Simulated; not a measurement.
# CH4FNSi: molecular dynamics, part 2 of 2

Aim: follow the molecule's vibrations and see whether its bonds hold. The start is relaxed first. Runs: 40 steps of 4 fs at constant energy, with velocities drawn for 500 K; 150 steps of 0.25 fs under a Langevin thermostat at 1000 K. SMILES of the start: N=C[SiH2]F.

RKS B3LYP/def2-SVP. The steps go on from the part before.

## (4) What the atoms did

The trajectory, every 3 steps (energies from step 0):

```csv
time (fs),T (K),potential energy change (meV/atom),total energy change (meV/atom)
0.0,500,0.0,0.00
12.0,13615,829.0,2100.41
24.0,182847,1821.0,19498.65
36.0,182775,1921.5,19592.10
48.0,183171,2116.5,19825.55
60.0,184495,1984.8,19822.20
72.0,565176,3709.2,58451.67
84.0,829508,2721.8,83090.00
96.0,825216,3136.1,83088.12
108.0,822759,3377.8,83091.68
120.0,821651,3483.4,83089.90
132.0,821399,3510.9,83093.00
144.0,824274,3235.0,83095.74
156.0,825164,3128.6,83075.57
160.0,823560,3301.3,83092.86
```

time (fs), T (K) and a bar:
```
      0.0        500 
      8.0       3528 
     12.0      13615 
     20.0      47645 ##
     28.0     182450 #######
     36.0     182775 #######
     40.0     184480 #######
     48.0     183171 #######
     56.0     183018 #######
     64.0     242603 #########
     68.0     485389 ##################
     76.0     831548 ##############################
     84.0     829508 ##############################
     92.0     826328 ##############################
     96.0     825216 ##############################
    104.0     823434 ##############################
    112.0     822357 ##############################
    120.0     821651 ##############################
    124.0     821395 ##############################
    132.0     821399 ##############################
    140.0     822697 ##############################
    148.0     825880 ##############################
    152.0     826174 ##############################
    160.0     823560 ##############################
```

Bonds that form or break, judged by distance (formed within 1.15 times the sum of covalent radii and held on average over 12 fs, broken when stretched by half; pairs already stretched at the start don't count as bonds):

```csv
time (fs),bond,event
12.0,N1–H5,breaks
20.0,C2–H6,breaks
24.0,Si3–H7,breaks
44.0,Si3–H8,breaks
92.0,Si3–F4,breaks
96.0,C2–Si3,breaks
148.0,C2–F4,forms
```

Reading of run 1. The temperature runs away to 831548 K: the integration has become unstable, and nothing after that is physical.

## (5) Run 2

150 steps of 0.25 fs under a Langevin thermostat at 1000 K, from the relaxed start.

The input, input.yaml:

```yaml
crystal:
  periodic: [false, false, false]
  atoms:
    - { symbol: "N", position_ang: [0.257264, 1.335558, -1.017131] }
    - { symbol: C, position_ang: [0.04351, 0.801598, 0.121544] }
    - { symbol: Si, position_ang: [-0.104663, -1.086859, 0.136727] }
    - { symbol: F, position_ang: [-0.370715, -1.565943, 1.675187] }
    - { symbol: H, position_ang: [0.326739, 2.36096, -0.954358] }
    - { symbol: H, position_ang: [-0.054251, 1.385018, 1.062675] }
    - { symbol: H, position_ang: [1.160501, -1.708605, -0.332374] }
    - { symbol: H, position_ang: [-1.258385, -1.521718, -0.692261] }
basis:
  gaussian: { orbitals: def2-SVP }
hamiltonian:
  xc: b3lyp
md:
  timestep: 0.25
  n_steps: 150
  ensemble: nvt_langevin
  temperature: 1000.0
  initial_velocities: maxwell_boltzmann
  seed: 491268
  friction: 0.5
scf:
  lower_state_search: "off"
```

Launch:

```bash
$ dft run input.yaml --threads 1 --pin off --max-ram 2048MiB --backend cpu --events-out ev --progress --plain --runs-dir out
```

What it wrote (excerpt; [...] marks lines left out):

```text
Warning: RAYON_NUM_THREADS=1 ignored (pool sized by the plan → 1); use --threads N
[...]
Functional definition: B3LYP
[...]
855 factors; integrals over basis functions are off by at most 3.6e-4 eV
[...]
mean field -13181.19747085 eV, -484.4000725172 hartree, gradient 1.5e-6 eV, S^2 0.000000; 0 other end points of the search recorded, 0 dependent functions left out
[...]
reference -13181.19769593 eV, -484.4000807888 hartree; 20, 20 occupied and 60, 60 virtual orbitals, 855 factors
md step     0: t =     0.00 fs  T =   875.0 K  F+E_penalty+E_count = -13181.19747085 eV  E_kin = 0.904820 eV  (14 SCF iters)
[...]
md step    18: t =     4.50 fs  T =   827.8 K  F+E_penalty+E_count = -13180.95088059 eV  E_kin = 0.856031 eV  (22 SCF iters)
[...]
md step    36: t =     9.00 fs  T =  1147.4 K  F+E_penalty+E_count = -13180.41673504 eV  E_kin = 1.186497 eV  (22 SCF iters)
[...]
md step    54: t =    13.50 fs  T =  1203.1 K  F+E_penalty+E_count = -13180.70670770 eV  E_kin = 1.244130 eV  (22 SCF iters)
[...]
md step    72: t =    18.00 fs  T =  1698.9 K  F+E_penalty+E_count = -13180.52946975 eV  E_kin = 1.756808 eV  (22 SCF iters)
md step    73: t =    18.25 fs  T =  1242.8 K  F+E_penalty+E_count = -13180.49990064 eV  E_kin = 1.285179 eV  (22 SCF iters)
md step    74: t =    18.50 fs  T =  1538.5 K  F+E_penalty+E_count = -13180.45892060 eV  E_kin = 1.590958 eV  (22 SCF iters)
```

## (6) The output, continued: dynamics from the start

Output, continued (excerpt; [...] marks lines left out):

```text
md step    75: t =    18.75 fs  T =  1716.8 K  F+E_penalty+E_count = -13180.40862535 eV  E_kin = 1.775289 eV  (22 SCF iters)
[...]
md step    94: t =    23.50 fs  T =  1062.2 K  F+E_penalty+E_count = -13180.52471997 eV  E_kin = 1.098376 eV  (16 SCF iters)
[...]
md step   113: t =    28.25 fs  T =  1478.6 K  F+E_penalty+E_count = -13180.40843755 eV  E_kin = 1.529017 eV  (22 SCF iters)
[...]
md step   132: t =    33.00 fs  T =   924.0 K  F+E_penalty+E_count = -13180.34746367 eV  E_kin = 0.955532 eV  (16 SCF iters)
[...]
md step   149: t =    37.25 fs  T =   749.3 K  F+E_penalty+E_count = -13180.40838030 eV  E_kin = 0.774790 eV  (21 SCF iters)
[...]
md step   150: t =    37.50 fs  T =   815.1 K  F+E_penalty+E_count = -13180.41445918 eV  E_kin = 0.842870 eV  (21 SCF iters)
Total energy: -13180.41468319 eV, -484.3713056015 hartree
Atom 0 at     0.240321     1.324636    -1.070100 Å, force     0.461275     0.418815     1.785421 eV/Å
Atom 1 at     0.100114     0.693823     0.053620 Å, force    -1.584813     2.107679     0.805339 eV/Å
Atom 2 at    -0.215735    -1.098108     0.205612 Å, force    -2.969205     0.087665    -1.640029 eV/Å
Atom 3 at    -0.479615    -1.527486     1.740748 Å, force    -0.160202     0.005245     0.218209 eV/Å
Atom 4 at     0.311388     2.368970    -0.890322 Å, force    -0.211330    -1.103659    -0.264009 eV/Å
Atom 5 at    -0.172199     1.147025     1.102191 Å, force     0.930073     0.387958    -1.383998 eV/Å
Atom 6 at     0.917998    -1.623315    -0.313121 Å, force     2.687868    -1.952937    -0.866679 eV/Å
Atom 7 at    -1.407273    -1.420129    -0.801279 Å, force     0.846334     0.049234     1.345746 eV/Å
Dipole moment:     0.004752     0.205159     0.147088 e Å
Checks for a lower state left out: stability, starts, cluster_reference, orbital_swaps, neighbouring_geometries, increment
```

Wall time 7.8 min (1 thread of Arm Neoverse N1, shared host); peak memory 0.15 GiB.

## (7) Frames and traces

The trajectory, every 11 steps (energies from step 0):

```csv
time (fs),T (K),potential energy change (meV/atom)
0.0,875,0.0
2.8,1434,20.5
5.5,1059,38.3
8.2,958,86.1
11.0,745,92.7
13.8,1162,62.6
16.5,1262,70.7
19.2,1427,111.2
22.0,914,101.8
24.8,808,85.2
27.5,1166,84.7
30.2,972,121.7
33.0,924,106.3
35.8,1652,104.6
37.5,815,97.9
```

time (fs), T (K) and a bar:
```
      0.0        875 #########
      1.8       1520 #########################
      3.2        884 #########
      5.0       1263 ###################
      6.5       1420 #######################
      8.2        958 ###########
      9.8       1549 ##########################
     11.5        786 #######
     13.0       1683 ##############################
     14.8       1080 ##############
     16.2       1001 ############
     18.0       1699 ##############################
     19.5       1413 #######################
     21.2       1020 #############
     22.8        800 #######
     24.5        860 #########
     26.0        516 
     27.8       1368 ######################
     29.2       1549 ##########################
     31.0        919 ##########
     32.5        986 ############
     34.2       1534 ##########################
     35.8       1652 #############################
     37.5        815 ########
```

## (8) Frames from the trajectory

Positions (Å) and forces (eV/Å):

```xyz
8
time_fs=4.8 T=1116 dE=0.2526
N     0.277    1.331   -1.023    0.862    0.210   -2.114
C     0.051    0.764    0.067   -0.576    1.005    2.535
Si   -0.122   -1.104    0.146   -0.243    0.315   -1.622
F    -0.373   -1.573    1.638   -0.665   -0.329    1.815
H     0.401    2.352   -1.002   -0.349   -0.092    0.291
H    -0.142    1.402    1.008    0.335   -0.794   -0.504
H     1.119   -1.842   -0.147    0.141    0.019   -0.617
H    -1.352   -1.347   -0.705    0.496   -0.334    0.216
8
time_fs=9.5 T=1294 dE=0.7912
N     0.290    1.286   -1.061    0.970    3.975   -3.012
C     0.031    0.773    0.018   -0.179    0.262    5.884
Si   -0.142   -1.099    0.128   -1.128    0.344    0.473
F    -0.395   -1.553    1.650   -0.215    0.037    1.287
H     0.393    2.371   -0.939   -0.223   -2.108   -0.635
H    -0.050    1.482    1.085    0.024   -1.910   -2.321
H     1.017   -1.925   -0.124    0.632   -0.174   -1.004
H    -1.476   -1.308   -0.475    0.120   -0.426   -0.672
8
time_fs=14.0 T=1156 dE=0.5163
N     0.267    1.337   -1.116   -0.830   -0.438    2.690
C     0.044    0.786    0.067    0.514    0.882   -1.864
Si   -0.155   -1.112    0.157   -0.427    0.217   -0.844
F    -0.410   -1.558    1.655   -0.300   -0.163    2.252
H     0.191    2.380   -1.043    0.299   -0.650   -0.006
H    -0.120    1.351    1.041    0.057   -0.136   -0.830
H     1.103   -1.923   -0.059   -0.442    0.339   -0.899
H    -1.573   -1.395   -0.388    1.128   -0.052   -0.498
8
time_fs=18.8 T=1717 dE=0.7888
N     0.282    1.291   -1.110   -0.921    0.129    3.144
C     0.074    0.738    0.079   -1.285    2.100   -0.619
Si   -0.177   -1.087    0.152    1.910   -0.576    0.928
F    -0.414   -1.546    1.684   -0.024    0.119    0.965
H     0.053    2.329   -1.101    0.551   -1.075    0.143
H    -0.387    1.205    1.141    1.253   -0.123   -2.579
H     1.039   -1.841   -0.204    0.007   -0.152   -0.631
H    -1.433   -1.394   -0.385   -1.491   -0.423   -1.353
8
time_fs=23.5 T=1062 dE=0.6728
N     0.294    1.268   -1.099   -1.424    0.840    3.539
C     0.014    0.724    0.106   -0.716    3.460   -2.418
Si   -0.167   -1.062    0.160    1.687   -2.173    1.109
F    -0.423   -1.547    1.716    0.123    0.360   -0.338
H     0.045    2.351   -1.138    0.759   -2.393    0.409
H    -0.489    1.217    1.036    0.925    0.178   -1.384
H     1.062   -1.750   -0.327   -0.038    0.010   -0.027
H    -1.301   -1.534   -0.539   -1.317   -0.283   -0.890
8
time_fs=28.0 T=1492 dE=0.7423
N     0.285    1.307   -1.093   -1.275   -1.565    4.543
C    -0.004    0.739    0.110   -0.162    2.968   -1.869
Si   -0.156   -1.048    0.163   -0.490   -2.675    0.217
F    -0.418   -1.550    1.734    0.003    0.551   -1.078
H     0.121    2.318   -1.025    0.251    0.273    0.007
H    -0.397    1.142    1.171    0.861    0.537   -2.245
H     1.029   -1.730   -0.311    0.780   -0.335   -0.127
H    -1.259   -1.534   -0.754    0.032    0.247    0.552
8
time_fs=32.8 T=849 dE=0.8700
N     0.236    1.326   -1.109   -0.216   -0.888    5.044
C     0.068    0.715    0.100   -0.978    2.568   -2.072
Si   -0.186   -1.067    0.185   -0.101   -2.716   -1.139
F    -0.459   -1.540    1.744   -0.183    0.482   -0.685
H     0.201    2.358   -0.925   -0.088   -0.533   -0.339
H    -0.329    1.064    1.168    1.149    0.934   -1.901
H     0.961   -1.890   -0.286    0.143    0.057    0.116
H    -1.315   -1.402   -0.814    0.276    0.096    0.975
8
time_fs=37.5 T=815 dE=0.7830
N     0.240    1.325   -1.070    0.461    0.419    1.785
C     0.100    0.694    0.054   -1.585    2.108    0.805
Si   -0.216   -1.098    0.206   -2.969    0.088   -1.640
F    -0.480   -1.528    1.741   -0.160    0.005    0.218
H     0.311    2.369   -0.890   -0.211   -1.104   -0.264
H    -0.172    1.147    1.102    0.930    0.388   -1.384
H     0.918   -1.623   -0.313    2.688   -1.953   -0.867
H    -1.407   -1.420   -0.801    0.846    0.049    1.346
```

Reading of run 2. Against a set 1000 K the second half averages 1108 K with a spread of 333 K. A friction of 0.5 per fs wipes out velocities within 2 fs: the temperature is held, but the motion is overdamped and says nothing of rates. The bonds all hold.

## (9) Outcome

This closing draws on all 2 parts.

| quantity | value |
| --- | --- |
| relaxation of the start | 7 moves, 0.101 eV lower |
| run 1: length | 40 steps of 4 fs |
| run 1: temperature, first and last step | 500 and 823560 K |
| run 1: temperature, second half | mean 824283 K, from 821321 to 830966 K |
| run 1: potential energy, second half | +3227 meV/atom from this run's first step |
| run 1: largest change of the total energy | 83095.74 meV/atom |
| run 1: bonds formed or broken | 7 |
| run 2: length | 150 steps of 0.25 fs |
| run 2: temperature, first and last step | 875 and 815 K |
| run 2: temperature, second half | mean 1108 K, from 516 to 2109 K |
| run 2: potential energy, second half | +103 meV/atom from this run's first step |
| run 2: bonds formed or broken | 0 |

Mean temperatures of the second halves: none that means anything (unstable run), 1108 K. Bonds changed in run 1 (an artefact of the unstable or too long step). A run of 38 fs with 8 atoms shows the motion but fixes no equilibrium value. The nuclei move classically, without zero-point motion, which matters most for hydrogen.
